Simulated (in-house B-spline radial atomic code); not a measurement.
**Cn⁸⁺: binding energies from hole states**

Wanted: ΔSCF binding energies of Cn⁸⁺.

Method: Dirac-Hartree-Fock, average of configuration, Fermi nucleus, basis-set limit. Code: in-house B-spline radial atomic code version 1.

### Step 1. The system

| Property | Result |
| --- | --- |
| element | copernicium (Z = 112) |
| charge | +8 |
| electrons | 104 |
| configuration | [Rn] 5f14 6d4 |
| Hamiltonian | Dirac-Coulomb |
| nucleus | Fermi, rms radius 6.072 fm |

Outer shells as boxes (Hund's rule):

[Rn] 5f14 6d4
```
[Rn] core
5f [↑↓][↑↓][↑↓][↑↓][↑↓][↑↓][↑↓]
6d [↑ ][↑ ][↑ ][↑ ][  ]
```

The boxes draw the filling by Hund's rule, which heavy ions in jj coupling don't follow; these runs average over all states of the configuration.

The configuration is taken from the isoelectronic series, and need not be the lowest at this charge.

Settings of the run:

```ini
Z = 112
electrons = 104.0
configuration = [Rn] 5f14 6d4
hamiltonian = dirac
method = hf
spin_polarised = False
nucleus = fermi
rms_radius = 6.071585889341805
mass_number = 285
atomic_mass = 285.177227
speed_of_light = 137.035999084
```

From the earlier run of the reference: total energy -47312.683665 hartree. Levels, eight at most:

```csv
orbital,occupation,energy (eV),<r> (bohr)
5d5/2,6,-405.75,0.6043
6s1/2,2,-266.56,0.9283
6p1/2,2,-222.49,0.9800
5f5/2,6,-204.71,0.6950
5f7/2,8,-198.13,0.7107
6p3/2,4,-172.41,1.171
6d3/2,1.6,-119.49,1.378
6d5/2,2.4,-114.91,1.439
```

### Step 2. The 3d3/2 hole

In configurations, a minus sign after the shell means j = l − 1/2 and a plus sign j = l + 1/2; the count of electrons follows.

Settings: those of step 1 with these lines changed.

```diff
@@ -1,4 +1,4 @@
 Z = 112
-electrons = 104.0
-configuration = [Rn] 5f14 6d4
+electrons = 103.0
+configuration = 1s2 2s2 2p6 3s2 3p6 3d-3 3d+6 4s2 4p6 4d10 4f14 5s2 5p6 5d10 5f14 6s2 6p6 6d4
 hamiltonian = dirac
```

Results of the run (chosen fields of its result record, rounded):

```text
status: converged
scf [iteration, energy, orbital gradient]:
  - [1, -47014.9052485, 3.89]
  - [2, -47049.8364347, 0.981]
  - [3, -47063.3153445, 0.236]
  - [4, -47064.0435245, 0.0783]
  - [5, -47064.1010527, 0.0239]
  - [6, -47064.1081939, 0.00933]
  - [7, -47064.109563, 0.000431]
  - [8, -47064.1095652, 8.97e-05]
  - [9, -47064.1095653, 2.19e-06]
  - [10, -47064.1095653, 1.9e-07]
energy [hartree]: {"total": -47064.1095653, "kinetic": 67178.9926101, "nuclear": -129737.542361, "coulomb": 16151.7550411, "exact_exchange": -657.31485525}
breit [hartree]: {"gaunt": 87.87898, "retardation": -8.878316, "frequency_dependence": -2.556438}
qed [hartree]: {"uehling": -30.99697, "wichmann_kroll": 1.958568}
recoil [hartree]: 0.04431262
orbitals [hartree, bohr; first row names the columns]:
  - ["name", "occ", "eps", "<r>"]
  - ["1s1/2", 2.0, -7082.4014, 0.0098231]
  - ["2s1/2", 2.0, -1456.2174, 0.040252]
  - ["2p1/2", 2.0, -1417.0244, 0.031255]
  - ["2p3/2", 4.0, -1018.4256, 0.044601]
  - ["3s1/2", 2.0, -400.06383, 0.10648]
  - ["3p1/2", 2.0, -381.00358, 0.098471]
  - ["3p3/2", 4.0, -283.91868, 0.12202]
  - ["3d3/2", 3.0, -255.38252, 0.10452]
  - ["3d5/2", 6.0, -238.8217, 0.11042]
  - ["4s1/2", 2.0, -120.5, 0.228]
  - ["4p1/2", 2.0, -111.32423, 0.22345]
  - ["4p3/2", 4.0, -83.080211, 0.26542]
  - ["4d3/2", 4.0, -68.809079, 0.25623]
  - ["4d5/2", 6.0, -64.285768, 0.26771]
  - ["4f5/2", 6.0, -45.55904, 0.24645]
  - ["4f7/2", 8.0, -44.30949, 0.25128]
  - ["5s1/2", 2.0, -35.815081, 0.45265]
  - ["5p1/2", 2.0, -31.628309, 0.45988]
  - ["5p3/2", 4.0, -23.554848, 0.54061]
  - ["5d3/2", 4.0, -17.346606, 0.57075]
  - ["5d5/2", 6.0, -16.182283, 0.59459]
  - ["5f5/2", 6.0, -8.6561639, 0.67497]
  - ["5f7/2", 8.0, -8.4167089, 0.68866]
  - ["6s1/2", 2.0, -10.728957, 0.913]
  - ["6p1/2", 2.0, -9.0758598, 0.96069]
  - ["6p3/2", 4.0, -7.1406642, 1.1416]
  - ["6d3/2", 1.6, -5.1150377, 1.325]
  - ["6d5/2", 2.4, -4.9289934, 1.3803]
sum_r [bohr^k]: {"-1": 1159.262, "1": 43.44324, "2": 34.19614}
energy_minus_base [hartree]: 248.574099
```

Wall time 2.6 s (1 thread, shared host).

energy_minus_base is the energy less that of the reference run.

Radial density 4πr²n(r) and radial functions P(r) = rR(r):

```csv
r (bohr),4πr²n,3d5/2,6d5/2
0.00126,91.94,0.0003,0.0000
0.00195,132.1,0.0009,0.0001
0.00300,173.2,0.0031,0.0004
0.00464,201.1,0.0102,0.0014
0.00716,198.6,0.0327,0.0044
0.0111,174.4,0.1007,0.0135
0.0171,178.7,0.2843,0.0376
0.0263,220.8,0.7170,0.0929
0.0407,206.3,1.5532,0.1907
0.0628,189.6,2.6210,0.2757
0.0970,219.5,3.0860,0.1702
0.150,158.7,2.1378,-0.2107
0.231,176.8,0.6999,-0.3336
0.357,80.28,0.0776,0.2759
0.551,73.47,0.0016,0.4720
0.850,34.45,-0.0001,-0.4732
1.31,12.01,0.0000,-1.0204
2.03,1.325,0.0000,-0.5129
3.13,0.01706,0.0000,-0.0683
4.83,5.765e-06,0.0000,-0.0013
```

Clear maxima of the radial density (full grid of the record): 0.0058, 0.033, 0.097, 0.23 bohr.

X-ray form factor of the spherical density:

```csv
sinθ/λ (1/Å),f (electrons)
0,103.000
0.1,100.560
0.2,94.102
0.3,85.579
0.4,76.840
0.6,62.179
0.8,51.690
1,44.106
1.4,34.098
1.8,27.380
2.5,18.880
4,11.781
6,7.475
```

### Step 3. The 3d5/2 hole

Settings of the run:

```ini
Z = 112
electrons = 103.0
configuration = 1s2 2s2 2p6 3s2 3p6 3d-4 3d+5 4s2 4p6 4d10 4f14 5s2 5p6 5d10 5f14 6s2 6p6 6d4
hamiltonian = dirac
method = hf
spin_polarised = False
nucleus = fermi
rms_radius = 6.071585889341805
mass_number = 285
atomic_mass = 285.177227
speed_of_light = 137.035999084
```

Result record:

```text
status: converged
scf [iteration, energy, orbital gradient]:
  - [1, -47031.1852964, 3.9]
  - [2, -47066.3335424, 0.98]
  - [3, -47079.7333451, 0.236]
  - [4, -47080.4607141, 0.0783]
  - [5, -47080.5186069, 0.0239]
  - [6, -47080.5257412, 0.00932]
  - [7, -47080.5271055, 0.000429]
  - [8, -47080.5271076, 8.91e-05]
  - [9, -47080.5271077, 2.2e-06]
  - [10, -47080.5271077, 1.89e-07]
energy [hartree]: {"total": -47080.5271077, "kinetic": 67229.5830742, "nuclear": -129813.543303, "coulomb": 16161.2639652, "exact_exchange": -657.830843886}
breit [hartree]: {"gaunt": 88.11323, "retardation": -8.883022, "frequency_dependence": -2.544641}
qed [hartree]: {"uehling": -30.99492, "wichmann_kroll": 1.95845}
recoil [hartree]: 0.04426013
orbitals [hartree, bohr; first row names the columns]:
  - ["name", "occ", "eps", "<r>"]
  - ["1s1/2", 2.0, -7081.7075, 0.0098231]
  - ["2s1/2", 2.0, -1455.6649, 0.040256]
  - ["2p1/2", 2.0, -1416.6604, 0.031267]
  - ["2p3/2", 4.0, -1017.6995, 0.044601]
  - ["3s1/2", 2.0, -399.88475, 0.10651]
  - ["3p1/2", 2.0, -381.421, 0.098483]
  - ["3p3/2", 4.0, -283.54437, 0.12208]
  - ["3d3/2", 4.0, -255.30668, 0.10406]
  - ["3d5/2", 5.0, -238.57674, 0.11099]
  - ["4s1/2", 2.0, -120.47025, 0.22805]
  - ["4p1/2", 2.0, -111.34194, 0.22345]
  - ["4p3/2", 4.0, -83.040418, 0.2655]
  - ["4d3/2", 4.0, -68.884005, 0.25651]
  - ["4d5/2", 6.0, -64.201947, 0.26749]
  - ["4f5/2", 6.0, -45.678318, 0.24609]
  - ["4f7/2", 8.0, -44.217339, 0.25166]
  - ["5s1/2", 2.0, -35.80988, 0.45271]
  - ["5p1/2", 2.0, -31.633882, 0.45988]
  - ["5p3/2", 4.0, -23.546292, 0.54075]
  - ["5d3/2", 4.0, -17.364151, 0.57051]
  - ["5d5/2", 6.0, -16.165253, 0.59496]
  - ["5f5/2", 6.0, -8.6782739, 0.67392]
  - ["5f7/2", 8.0, -8.4024293, 0.68952]
  - ["6s1/2", 2.0, -10.728241, 0.91307]
  - ["6p1/2", 2.0, -9.0768205, 0.96064]
  - ["6p3/2", 4.0, -7.1392087, 1.1418]
  - ["6d3/2", 1.6, -5.1178825, 1.3244]
  - ["6d5/2", 2.4, -4.9262573, 1.381]
sum_r [bohr^k]: {"-1": 1159.94, "1": 43.44413, "2": 34.20476}
energy_minus_base [hartree]: 232.156557
```

Wall time 2.5 s (1 thread, shared host).

### Step 4. The 4s hole

Settings of the run:

```ini
Z = 112
electrons = 103.0
configuration = 1s2 2s2 2p6 3s2 3p6 3d10 4s1 4p6 4d10 4f14 5s2 5p6 5d10 5f14 6s2 6p6 6d4
hamiltonian = dirac
method = hf
spin_polarised = False
nucleus = fermi
rms_radius = 6.071585889341805
mass_number = 285
atomic_mass = 285.177227
speed_of_light = 137.035999084
```

Result record:

```text
status: converged
scf [iteration, energy, orbital gradient]:
  - [1, -47146.1255278, 3.88]
  - [2, -47182.7122994, 0.954]
  - [3, -47194.9816108, 0.235]
  - [4, -47195.6870287, 0.0787]
  - [5, -47195.7484286, 0.0235]
  - [6, -47195.7553582, 0.0108]
  - [7, -47195.7566196, 0.000412]
  - [8, -47195.7566216, 9.02e-05]
  - [9, -47195.7566217, 2.4e-06]
  - [10, -47195.7566217, 1.93e-07]
energy [hartree]: {"total": -47195.7566217, "kinetic": 67215.6602293, "nuclear": -129997.015053, "coulomb": 16247.0419888, "exact_exchange": -661.443786813}
breit [hartree]: {"gaunt": 88.37183, "retardation": -8.931257, "frequency_dependence": -2.559836}
qed [hartree]: {"uehling": -30.82655, "wichmann_kroll": 1.948803}
recoil [hartree]: 0.04374288
orbitals [hartree, bohr; first row names the columns]:
  - ["name", "occ", "eps", "<r>"]
  - ["1s1/2", 2.0, -7078.7926, 0.0098228]
  - ["2s1/2", 2.0, -1452.2504, 0.040265]
  - ["2p1/2", 2.0, -1413.3041, 0.031266]
  - ["2p3/2", 4.0, -1014.5153, 0.044621]
  - ["3s1/2", 2.0, -397.71425, 0.10678]
  - ["3p1/2", 2.0, -379.05157, 0.098689]
  - ["3p3/2", 4.0, -281.95078, 0.12235]
  - ["3d3/2", 4.0, -252.94639, 0.10443]
  - ["3d5/2", 6.0, -236.42972, 0.11087]
  - ["4s1/2", 1.0, -120.07971, 0.22937]
  - ["4p1/2", 2.0, -110.4629, 0.22428]
  - ["4p3/2", 4.0, -82.448523, 0.26662]
  - ["4d3/2", 4.0, -68.382458, 0.25778]
  - ["4d5/2", 6.0, -63.811234, 0.2691]
  - ["4f5/2", 6.0, -45.257234, 0.24791]
  - ["4f7/2", 8.0, -43.921449, 0.25313]
  - ["5s1/2", 2.0, -35.688915, 0.45336]
  - ["5p1/2", 2.0, -31.55465, 0.46094]
  - ["5p3/2", 4.0, -23.488323, 0.5419]
  - ["5d3/2", 4.0, -17.310401, 0.57212]
  - ["5d5/2", 6.0, -16.129307, 0.59638]
  - ["5f5/2", 6.0, -8.6522803, 0.67635]
  - ["5f7/2", 8.0, -8.3953894, 0.69102]
  - ["6s1/2", 2.0, -10.709321, 0.91453]
  - ["6p1/2", 2.0, -9.06683, 0.96193]
  - ["6p3/2", 4.0, -7.1298634, 1.1434]
  - ["6d3/2", 1.6, -5.1099874, 1.3267]
  - ["6d5/2", 2.4, -4.9208631, 1.3829]
sum_r [bohr^k]: {"-1": 1161.573, "1": 43.44458, "2": 34.31067}
energy_minus_base [hartree]: 116.927043
```

Wall time 2.5 s (1 thread, shared host).

(Continued in part 2 of 2.)
